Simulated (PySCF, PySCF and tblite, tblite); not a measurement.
# C₈H₉N: conformers and averaged spectra

Which conformers does C₈H₉N (`C=C[C@H]1C=NC(=C)C1=C`) populate, and what do their averaged NMR parameters look like?

Computed with tblite 0.8.0 (tight binding) and PySCF 2.14.0 (DFT, with response routines of our own); each step states its level. Atoms count from 0 throughout.

## (1) The molecule as given

18 atoms, charge 0, multiplicity 1; geometry from: MMFF94s geometry.

Bonds of the start (Å): C0–C1 1.35, C0–H10 1.08, C0–H9 1.08, C1–C2 1.48, C1–H11 1.10, C2–C3 1.50, C2–C7 1.51, C2–H12 1.09, C3–H13 1.11, C3–N4 1.30, C5–C6 1.33, C5–C7 1.46, C6–H14 1.08, C6–H15 1.09, C7–C8 1.33, C8–H16 1.09, C8–H17 1.08, N4–C5 1.37.

## (2) GFN2-xTB relaxation, conformer 1

What the job is given:

```
{"job": {"xc": "GFN2-xTB", "basis": "xTB", "kind": "relax"}, "charge": 0, "multiplicity": 1}
C      2.949500     0.391600     0.582100
C      1.686600    -0.068700     0.701200
C      0.700300    -0.130500    -0.405100
C      0.245300    -1.539900    -0.617400
N     -1.005400    -1.816300    -0.405600
C     -1.614600    -0.638300    -0.063100
C     -2.909700    -0.571600     0.231100
C     -0.645000     0.458800    -0.054500
C     -0.880100     1.749300     0.185200
H      3.612900     0.405600     1.437500
H      3.314400     0.776700    -0.362000
H      1.364300    -0.447300     1.685000
H      1.073800     0.261400    -1.346400
H      0.975100    -2.312600    -0.930700
H     -3.520100    -1.464800     0.198100
H     -3.404200     0.347600     0.531100
H     -1.872000     2.132200     0.427900
H     -0.079900     2.473100     0.149500
```

On the command line:

```
$ OMP_NUM_THREADS=1 python ens_run.py task.json out
```

The driver reads the study from task.json and runs its stages one after another.

The program printed:

```text
step      E/eV     max force
  0    -667.65820    2.627
  1    -667.77179    1.507
  2    -667.80639    0.428
  3    -667.81309    0.224
  4    -667.81944    0.208
  5    -667.82323    0.163
  6    -667.82526    0.111
  7    -667.82688    0.111
  8    -667.82824    0.127
  9    -667.82887    0.069
 10    -667.82920    0.065
 11    -667.82950    0.048
 12    -667.82988    0.067
 13    -667.83019    0.047
 14    -667.83041    0.033
 15    -667.83041    0.033
 16    -667.83051    0.028
 17    -667.83073    0.027
 18    -667.83079    0.026
 19    -667.83089    0.034
 20    -667.83106    0.036
 21    -667.83114    0.025
 22    -667.83124    0.026
 23    -667.83134    0.033
 24    -667.83146    0.037
 25    -667.83156    0.028
 26    -667.83165    0.025
 27    -667.83174    0.030
 28    -667.83183    0.029
 29    -667.83192    0.024
 30    -667.83199    0.022
 31    -667.83205    0.026
 32    -667.83209    0.023
 33    -667.83213    0.014
 34    -667.83217    0.013
 35    -667.83221    0.015
 36    -667.83225    0.015
 37    -667.83230    0.018
 38    -667.83236    0.018
 39    -667.83240    0.015
 40    -667.83243    0.011
 41    -667.83245    0.010
 42    -667.83247    0.011
 43    -667.83249    0.014
 44    -667.83252    0.009
 45    -667.83253    0.009
 46    -667.83255    0.010
 47    -667.83257    0.013
 48    -667.83260    0.015
 49    -667.83264    0.014
 50    -667.83267    0.014
 51    -667.83270    0.013
 52    -667.83275    0.021
 53    -667.83281    0.023
 54    -667.83286    0.016
 55    -667.83289    0.010
 56    -667.83292    0.011
 57    -667.83294    0.012
 58    -667.83296    0.011
 59    -667.83298    0.011
 60    -667.83301    0.016
 61    -667.83305    0.018
 62    -667.83311    0.018
 63    -667.83317    0.015
 64    -667.83323    0.023
 65    -667.83332    0.033
 66    -667.83342    0.032
 67    -667.83350    0.019
 68    -667.83354    0.015
 69    -667.83356    0.013
 70    -667.83358    0.012
 71    -667.83360    0.012
 72    -667.83362    0.011
 73    -667.83363    0.008
 74    -667.83364    0.008
 75    -667.83365    0.009
 76    -667.83366    0.010
 77    -667.83367    0.009
 78    -667.83368    0.007
 79    -667.83369    0.006
 80    -667.83370    0.005
 81    -667.83370    0.006
 82    -667.83370    0.004
 83    -667.83371    0.003
```

The energy fell by 0.176 eV, and the atoms moved 0.08 Å (root mean square).

**GFN2-xTB relaxation, conformer 2**

What the job is given:

```
{"job": {"xc": "GFN2-xTB", "basis": "xTB", "kind": "relax"}, "charge": 0, "multiplicity": 1}
C      2.337000     0.775900     0.203900
C      1.925200    -0.467200    -0.081000
C      0.546400    -0.957800    -0.383200
C     -0.024000    -1.632800     0.819400
N     -1.100000    -1.150700     1.359900
C     -1.452700    -0.066500     0.588600
C     -2.480600     0.720700     0.905400
C     -0.539300     0.085200    -0.533100
C     -0.662300     0.914800    -1.577600
H      3.367300     0.993200     0.421800
H      1.633600     1.612900     0.239500
H      2.689800    -1.252400    -0.072000
H      0.542000    -1.655600    -1.215800
H      0.473700    -2.539700     1.226800
H     -3.077800     0.506000     1.792400
H     -2.763200     1.583900     0.334900
H     -1.484900     1.627400    -1.658800
H      0.061000     0.908800    -2.382800
```

The program printed:

```text
step      E/eV     max force
  0    -667.61061    2.557
  1    -667.74258    1.373
  2    -667.76875    0.508
  3    -667.77714    0.249
  4    -667.78349    0.203
  5    -667.78866    0.186
  6    -667.79108    0.130
  7    -667.79317    0.119
  8    -667.79530    0.169
  9    -667.79656    0.092
 10    -667.79730    0.072
 11    -667.79799    0.094
 12    -667.79889    0.112
 13    -667.80000    0.106
 14    -667.80081    0.070
 15    -667.80157    0.066
 16    -667.80233    0.098
 17    -667.80300    0.101
 18    -667.80353    0.070
 19    -667.80400    0.058
 20    -667.80450    0.075
 21    -667.80493    0.068
 22    -667.80525    0.037
 23    -667.80525    0.037
 24    -667.80540    0.033
 25    -667.80576    0.038
 26    -667.80587    0.035
 27    -667.80608    0.044
 28    -667.80630    0.038
 29    -667.80650    0.035
 30    -667.80667    0.033
 31    -667.80682    0.029
 32    -667.80696    0.033
 33    -667.80707    0.027
 34    -667.80716    0.026
 35    -667.80724    0.023
 36    -667.80733    0.025
 37    -667.80743    0.025
 38    -667.80752    0.027
 39    -667.80760    0.024
 40    -667.80769    0.032
 41    -667.80779    0.028
 42    -667.80790    0.035
 43    -667.80800    0.033
 44    -667.80809    0.028
 45    -667.80820    0.027
 46    -667.80829    0.021
 47    -667.80834    0.015
 48    -667.80836    0.011
 49    -667.80838    0.011
 50    -667.80841    0.010
 51    -667.80842    0.011
 52    -667.80844    0.010
 53    -667.80845    0.010
 54    -667.80848    0.015
 55    -667.80852    0.018
 56    -667.80855    0.015
 57    -667.80857    0.012
 58    -667.80859    0.010
 59    -667.80861    0.013
 60    -667.80864    0.014
 61    -667.80867    0.012
 62    -667.80871    0.017
 63    -667.80876    0.018
 64    -667.80881    0.016
 65    -667.80887    0.015
 66    -667.80891    0.017
 67    -667.80895    0.018
 68    -667.80900    0.021
 69    -667.80906    0.019
 70    -667.80911    0.017
 71    -667.80915    0.016
 72    -667.80918    0.015
 73    -667.80923    0.017
 74    -667.80926    0.013
 75    -667.80929    0.010
 76    -667.80931    0.009
 77    -667.80933    0.012
 78    -667.80935    0.011
 79    -667.80936    0.009
 80    -667.80938    0.008
 81    -667.80939    0.008
 82    -667.80939    0.006
 83    -667.80940    0.005
 84    -667.80941    0.005
 85    -667.80941    0.005
 86    -667.80942    0.006
 87    -667.80942    0.005
 88    -667.80943    0.005
 89    -667.80943    0.006
 90    -667.80944    0.005
 91    -667.80944    0.005
 92    -667.80944    0.005
 93    -667.80944    0.003
```

The energy fell by 0.199 eV, and the atoms moved 0.10 Å (root mean square).

## (3) GFN2-xTB relaxation, conformer 3

What the job is given:

```
{"job": {"xc": "GFN2-xTB", "basis": "xTB", "kind": "relax"}, "charge": 0, "multiplicity": 1}
C      2.718600    -0.179200    -0.352600
C      1.780500    -0.170700     0.609800
C      0.515000     0.614000     0.681400
C      0.291600     1.563300    -0.488500
N     -0.729400     1.341300    -1.237600
C     -1.382200     0.248000    -0.742000
C     -2.447300    -0.272400    -1.345000
C     -0.725900    -0.212900     0.480700
C     -1.155800    -1.181200     1.311200
H      3.589000    -0.805300    -0.265200
H      2.612400     0.415400    -1.257200
H      1.959600    -0.822000     1.482100
H      0.453500     1.203500     1.613100
H      0.987000     2.397400    -0.640800
H     -2.830100     0.180400    -2.252100
H     -2.968300    -1.144300    -0.947500
H     -2.071500    -1.733100     1.131800
H     -0.605500    -1.436000     2.206800
```

The program printed:

```text
step      E/eV     max force
  0    -667.61824    2.211
  1    -667.71684    1.672
  2    -667.75025    0.345
  3    -667.75794    0.232
  4    -667.76677    0.193
  5    -667.76987    0.159
  6    -667.77200    0.134
  7    -667.77388    0.122
  8    -667.77568    0.091
  9    -667.77652    0.082
 10    -667.77718    0.083
 11    -667.77791    0.073
 12    -667.77872    0.085
 13    -667.77930    0.050
 14    -667.77977    0.058
 15    -667.78036    0.083
 16    -667.78100    0.078
 17    -667.78152    0.071
 18    -667.78190    0.048
 19    -667.78221    0.055
 20    -667.78252    0.057
 21    -667.78274    0.042
 22    -667.78291    0.027
 23    -667.78291    0.027
 24    -667.78299    0.021
 25    -667.78317    0.032
 26    -667.78322    0.024
 27    -667.78329    0.031
 28    -667.78348    0.029
 29    -667.78354    0.021
 30    -667.78366    0.023
 31    -667.78374    0.040
 32    -667.78382    0.029
 33    -667.78390    0.029
 34    -667.78398    0.036
 35    -667.78407    0.036
 36    -667.78417    0.033
 37    -667.78429    0.031
 38    -667.78443    0.033
 39    -667.78458    0.033
 40    -667.78476    0.036
 41    -667.78495    0.037
 42    -667.78514    0.035
 43    -667.78533    0.033
 44    -667.78556    0.040
 45    -667.78581    0.042
 46    -667.78606    0.033
 47    -667.78624    0.028
 48    -667.78637    0.031
 49    -667.78655    0.044
 50    -667.78685    0.054
 51    -667.78727    0.053
 52    -667.78768    0.045
 53    -667.78797    0.035
 54    -667.78820    0.038
 55    -667.78847    0.041
 56    -667.78877    0.041
 57    -667.78896    0.046
 58    -667.78902    0.061
 59    -667.78915    0.025
 60    -667.78924    0.021
 61    -667.78940    0.033
 62    -667.78953    0.037
 63    -667.78967    0.030
 64    -667.78981    0.022
 65    -667.79000    0.026
 66    -667.79022    0.026
 67    -667.79041    0.024
 68    -667.79053    0.023
 69    -667.79060    0.019
 70    -667.79064    0.022
 71    -667.79067    0.012
 72    -667.79070    0.008
 73    -667.79072    0.008
 74    -667.79074    0.009
 75    -667.79075    0.011
 76    -667.79078    0.011
 77    -667.79080    0.009
 78    -667.79081    0.007
 79    -667.79082    0.006
 80    -667.79083    0.005
 81    -667.79083    0.004
```

Gain 0.173 eV; displacement 0.18 Å root mean square.

## (4) Shieldings, conformer 1: KT3/pcSseg-1 in acetonitrile

What the job is given:

```
{"job": {"xc": "KT3", "basis": "pcSseg-1", "solvent": "acetonitrile", "kind": "nmr", "pop": true}, "charge": 0, "multiplicity": 1}
C      2.933615     0.412811     0.529133
C      1.704156    -0.033604     0.706272
C      0.685973    -0.158343    -0.385372
C      0.249801    -1.593137    -0.582348
N     -0.983168    -1.822157    -0.408765
C     -1.631803    -0.624207    -0.069012
C     -2.942319    -0.576778     0.166178
C     -0.644025     0.471443    -0.030559
C     -0.850958     1.745661     0.269259
H      3.633886     0.483021     1.343759
H      3.291998     0.728639    -0.437388
H      1.362052    -0.344307     1.684872
H      1.093883     0.245823    -1.318175
H      0.938579    -2.379754    -0.843699
H     -3.539840    -1.467694     0.099105
H     -3.437322     0.341097     0.426797
H     -1.828573     2.118041     0.521015
H     -0.044693     2.459765     0.272778
```

The program printed:

```text
coarse grid: 15336 points
cycle   1  E = -370.7649144521  dE =  1.174e+00  |g| = 5.725e-01  |ddm| = 4.238e+00
cycle   2  E = -370.6702006535  dE =  9.471e-02  |g| = 8.281e-01  |ddm| = 1.526e+00
cycle   3  E = -370.8378282406  dE = -1.676e-01  |g| = 2.618e-01  |ddm| = 9.744e-01
cycle   4  E = -370.8564604423  dE = -1.863e-02  |g| = 3.623e-02  |ddm| = 2.756e-01
cycle   5  E = -370.8567097886  dE = -2.493e-04  |g| = 1.985e-02  |ddm| = 5.904e-02
cycle   6  E = -370.8568075117  dE = -9.772e-05  |g| = 5.568e-03  |ddm| = 2.025e-02
cycle   7  E = -370.8568146529  dE = -7.141e-06  |g| = 2.211e-03  |ddm| = 6.614e-03
final grid: 149008 points
cycle   8  E = -370.8434772145  dE = -2.679e-04  |g| = 7.027e-03  |ddm| = 9.015e-02
cycle   9  E = -370.8434532899  dE =  2.392e-05  |g| = 1.164e-02  |ddm| = 2.093e-02
cycle  10  E = -370.8434872380  dE = -3.395e-05  |g| = 2.538e-03  |ddm| = 1.455e-02
cycle  11  E = -370.8434888242  dE = -1.586e-06  |g| = 5.994e-04  |ddm| = 2.219e-03
cycle  12  E = -370.8434888873  dE = -6.312e-08  |g| = 3.153e-04  |ddm| = 6.670e-04
cycle  13  E = -370.8434889136  dE = -2.632e-08  |g| = 7.608e-05  |ddm| = 3.643e-04
cycle  14  E = -370.8434889148  dE = -1.194e-09  |g| = 3.124e-05  |ddm| = 9.116e-05
cycle  15  E = -370.8434889150  dE = -2.285e-10  |g| = 1.076e-05  |ddm| = 3.379e-05
converged SCF energy = -370.8434889150

GIAO shielding tensors (ppm)
atom      isotropic    diamagn.    paramagn.     s11        s22        s33       span
  0 C       72.286     253.311    -181.025    -23.670     83.219    157.310    180.980
  1 C       52.711     254.972    -202.262    -53.666     62.908    148.890    202.556
  2 C      120.196     249.484    -129.288    105.381    122.014    133.193     27.812
  3 C       20.464     254.432    -233.968    -66.684     25.639    102.437    169.121
  4 N      -77.249     334.821    -412.070   -330.798    -98.255    197.305    528.103
  5 C       28.649     254.298    -225.649    -57.155     49.203     93.897    151.052
  6 C       84.960     253.973    -169.012      1.694     85.805    167.382    165.689
  7 C       43.570     261.532    -217.962    -47.865     43.452    135.123    182.988
  8 C       78.669     255.058    -176.390    -17.866     80.539    173.333    191.198
  9 H       26.454      28.821      -2.367     23.721     25.624     30.018      6.298
 10 H       26.383      31.925      -5.542     23.065     26.064     30.021      6.956
 11 H       26.306      32.839      -6.533     24.430     25.209     29.280      4.850
 12 H       27.544      33.565      -6.021     25.626     26.798     30.209      4.583
 13 H       24.258      31.597      -7.340     22.337     23.441     26.994      4.657
 14 H       26.098      28.251      -2.153     24.209     24.911     29.174      4.965
 15 H       26.097      32.206      -6.110     24.468     24.628     29.194      4.727
 16 H       25.635      31.894      -6.259     23.989     24.216     28.700      4.711
 17 H       26.225      32.669      -6.445     24.048     24.243     30.383      6.335
```

It took 73 s on 1 thread of AMD EPYC, shared host; peak memory 0.84 GiB.

In short: HOMO -5.64 eV, LUMO -2.25 eV; dipole 2.75 D.

The fields below are evaluated on a grid from the run's orbitals.

Frontier orbitals at KT3/pcSseg-1, with the share of their density that lies nearest to each atom:

| orbital | energy (eV) | lies on |
| --- | --- | --- |
| HOMO | -5.64 | C6 28 %; C8 20 %; C5 13 % |
| LUMO | -2.25 | C3, C6 about 20 % each; C5, C8 about 11 % each; N4 7 % |

ELF in a plane through or near 9 of the atoms.

Ten even steps from '0' (0.00) to '9' (1.00):
```
0000000000000000000000000000
0000000000000000000000000000
0000000000000000000000000000
0000000000003410022000000000
0000000000059982899500000000
0000000000059996999700000000
0000000221008849898002100000
0000002444200377520079820000
0000026655311353510289930000
0000158755475843864578510000
0000047754682564716846410000
0000013543356831745668961000
0000012431028646783138971000
0000000100037228387104620000
0000000000499944898400000000
0000000000799920687300000000
0000000000179500110000000000
0000000000001000000000000000
0000000000000000000000000000
0000000000000000000000000000
```
The map spans 12.6 Å across and 10.5 Å up, centred on the molecule. Atoms in the plane (x, y in Å): C2 (-0.6, -0.3), C3 (-0.1, -1.7), N4 (1.2, -1.8), C5 (1.7, -0.5), C7 (0.6, 0.5), C8 (0.7, 1.8), H13 (-0.6, -2.6), H16 (1.6, 2.3), H17 (-0.2, 2.4).

On the surface of density 0.002 e/bohr³ the electrostatic potential runs from -1.95 V near N4 to 1.07 V near H12.

## (5) Single-point energy, conformer 1: B3LYP/def2-SVP in acetonitrile

Changed since step 4:

```diff
@@ -1,2 +1,2 @@
-{"job": {"xc": "KT3", "basis": "pcSseg-1", "solvent": "acetonitrile", "kind": "nmr", "pop": true}, "charge": 0, "multiplicity": 1}
+{"job": {"xc": "B3LYP", "basis": "def2-SVP", "solvent": "acetonitrile", "kind": "sp"}, "charge": 0, "multiplicity": 1}
 C      2.933615     0.412811     0.529133
```

The program printed:

```text
coarse grid: 15336 points
cycle   1  E = -364.5456394173  dE =  1.317e+00  |g| = 4.750e-01  |ddm| = 4.912e+00
cycle   2  E = -364.5102271307  dE =  3.541e-02  |g| = 6.212e-01  |ddm| = 1.139e+00
cycle   3  E = -364.6017126394  dE = -9.149e-02  |g| = 1.457e-01  |ddm| = 6.616e-01
cycle   4  E = -364.6070780007  dE = -5.365e-03  |g| = 3.130e-02  |ddm| = 1.837e-01
cycle   5  E = -364.6072951327  dE = -2.171e-04  |g| = 1.186e-02  |ddm| = 4.475e-02
cycle   6  E = -364.6073294337  dE = -3.430e-05  |g| = 3.193e-03  |ddm| = 1.436e-02
cycle   7  E = -364.6073317623  dE = -2.329e-06  |g| = 9.260e-04  |ddm| = 3.588e-03
final grid: 149008 points
cycle   8  E = -364.6796470451  dE = -4.700e-05  |g| = 4.945e-03  |ddm| = 3.702e-02
cycle   9  E = -364.6796470115  dE =  3.359e-08  |g| = 5.072e-03  |ddm| = 1.266e-02
cycle  10  E = -364.6796540437  dE = -7.032e-06  |g| = 9.531e-04  |ddm| = 6.677e-03
cycle  11  E = -364.6796542591  dE = -2.154e-07  |g| = 1.898e-04  |ddm| = 1.004e-03
cycle  12  E = -364.6796542669  dE = -7.817e-09  |g| = 7.642e-05  |ddm| = 2.670e-04
cycle  13  E = -364.6796542685  dE = -1.548e-09  |g| = 1.017e-05  |ddm| = 9.687e-05
cycle  14  E = -364.6796542685  dE = -1.376e-11  |g| = 7.507e-06  |ddm| = 1.699e-05
converged SCF energy = -364.6796542685
```

Run time: 24 s. Hardware: 1 thread of AMD EPYC, shared host; peak memory 0.67 GiB.

In short: HOMO -6.31 eV, LUMO -1.44 eV; dipole 2.68 D.

## (6) Shieldings, conformer 2: KT3/pcSseg-1 in acetonitrile

What the job is given:

```
{"job": {"xc": "KT3", "basis": "pcSseg-1", "solvent": "acetonitrile", "kind": "nmr", "pop": false}, "charge": 0, "multiplicity": 1}
C      2.279927     0.739380     0.158978
C      1.933529    -0.498994    -0.137168
C      0.524208    -0.972637    -0.359706
C     -0.001615    -1.637559     0.894813
N     -1.045945    -1.122230     1.389988
C     -1.451270    -0.041485     0.590170
C     -2.526406     0.686697     0.888035
C     -0.519559     0.102878    -0.544434
C     -0.582881     0.978393    -1.537759
H      3.307685     1.010110     0.330209
H      1.555146     1.532741     0.233507
H      2.681728    -1.279089    -0.197733
H      0.517192    -1.687380    -1.191249
H      0.483448    -2.481812     1.356906
H     -3.114876     0.457032     1.757498
H     -2.835700     1.515566     0.277489
H     -1.369154     1.710482    -1.599871
H      0.155784     0.994227    -2.321330
```

The program printed:

```text
coarse grid: 15336 points
cycle   1  E = -370.7612682190  dE =  1.180e+00  |g| = 5.762e-01  |ddm| = 4.248e+00
cycle   2  E = -370.6615218513  dE =  9.975e-02  |g| = 8.398e-01  |ddm| = 1.601e+00
cycle   3  E = -370.8353343488  dE = -1.738e-01  |g| = 2.603e-01  |ddm| = 1.032e+00
cycle   4  E = -370.8537618748  dE = -1.843e-02  |g| = 3.861e-02  |ddm| = 2.719e-01
cycle   5  E = -370.8540865897  dE = -3.247e-04  |g| = 1.613e-02  |ddm| = 6.109e-02
cycle   6  E = -370.8541489303  dE = -6.234e-05  |g| = 5.325e-03  |ddm| = 1.898e-02
cycle   7  E = -370.8541552067  dE = -6.276e-06  |g| = 2.356e-03  |ddm| = 6.415e-03
final grid: 149008 points
cycle   8  E = -370.8406846525  dE = -2.655e-04  |g| = 7.864e-03  |ddm| = 9.451e-02
cycle   9  E = -370.8406425094  dE =  4.214e-05  |g| = 1.475e-02  |ddm| = 2.367e-02
cycle  10  E = -370.8406982438  dE = -5.573e-05  |g| = 2.140e-03  |ddm| = 1.635e-02
cycle  11  E = -370.8406993846  dE = -1.141e-06  |g| = 6.192e-04  |ddm| = 2.133e-03
cycle  12  E = -370.8406994555  dE = -7.090e-08  |g| = 3.343e-04  |ddm| = 7.606e-04
cycle  13  E = -370.8406994865  dE = -3.101e-08  |g| = 6.931e-05  |ddm| = 3.710e-04
cycle  14  E = -370.8406994875  dE = -9.079e-10  |g| = 3.330e-05  |ddm| = 8.843e-05
cycle  15  E = -370.8406994877  dE = -2.676e-10  |g| = 1.013e-05  |ddm| = 3.709e-05
converged SCF energy = -370.8406994877

GIAO shielding tensors (ppm)
atom      isotropic    diamagn.    paramagn.     s11        s22        s33       span
  0 C       71.915     256.559    -184.644    -30.090     75.193    170.640    200.730
  1 C       52.956     255.608    -202.652    -52.577     58.022    153.422    205.999
  2 C      122.115     250.573    -128.458    105.898    120.705    139.741     33.843
  3 C       22.764     254.813    -232.049    -65.780     26.973    107.099    172.879
  4 N      -66.999     334.866    -401.865   -307.291    -93.163    199.458    506.749
  5 C       28.348     254.550    -226.202    -58.417     48.303     95.157    153.574
  6 C       84.828     254.732    -169.904      0.878     86.039    167.567    166.689
  7 C       46.407     262.215    -215.808    -46.916     48.361    137.775    184.691
  8 C       77.469     255.433    -177.963    -19.622     79.954    172.075    191.697
  9 H       26.341      28.695      -2.354     24.138     25.614     29.270      5.131
 10 H       26.456      34.327      -7.871     23.466     25.061     30.841      7.375
 11 H       25.359      30.993      -5.634     23.980     24.958     27.138      3.159
 12 H       27.270      31.481      -4.211     24.093     26.308     31.410      7.317
 13 H       24.196      31.506      -7.310     22.558     23.317     26.713      4.155
 14 H       26.072      28.616      -2.544     24.208     24.864     29.143      4.935
 15 H       26.046      32.653      -6.607     24.437     24.514     29.187      4.750
 16 H       25.459      32.430      -6.971     23.642     24.260     28.474      4.832
 17 H       26.194      32.384      -6.190     23.675     24.444     30.464      6.789
```

Wall time 56 s (1 thread of AMD EPYC, shared host); peak memory 0.81 GiB.

In short: HOMO -5.63 eV, LUMO -2.25 eV; dipole 2.84 D.

(Continued in part 2 of 2.)
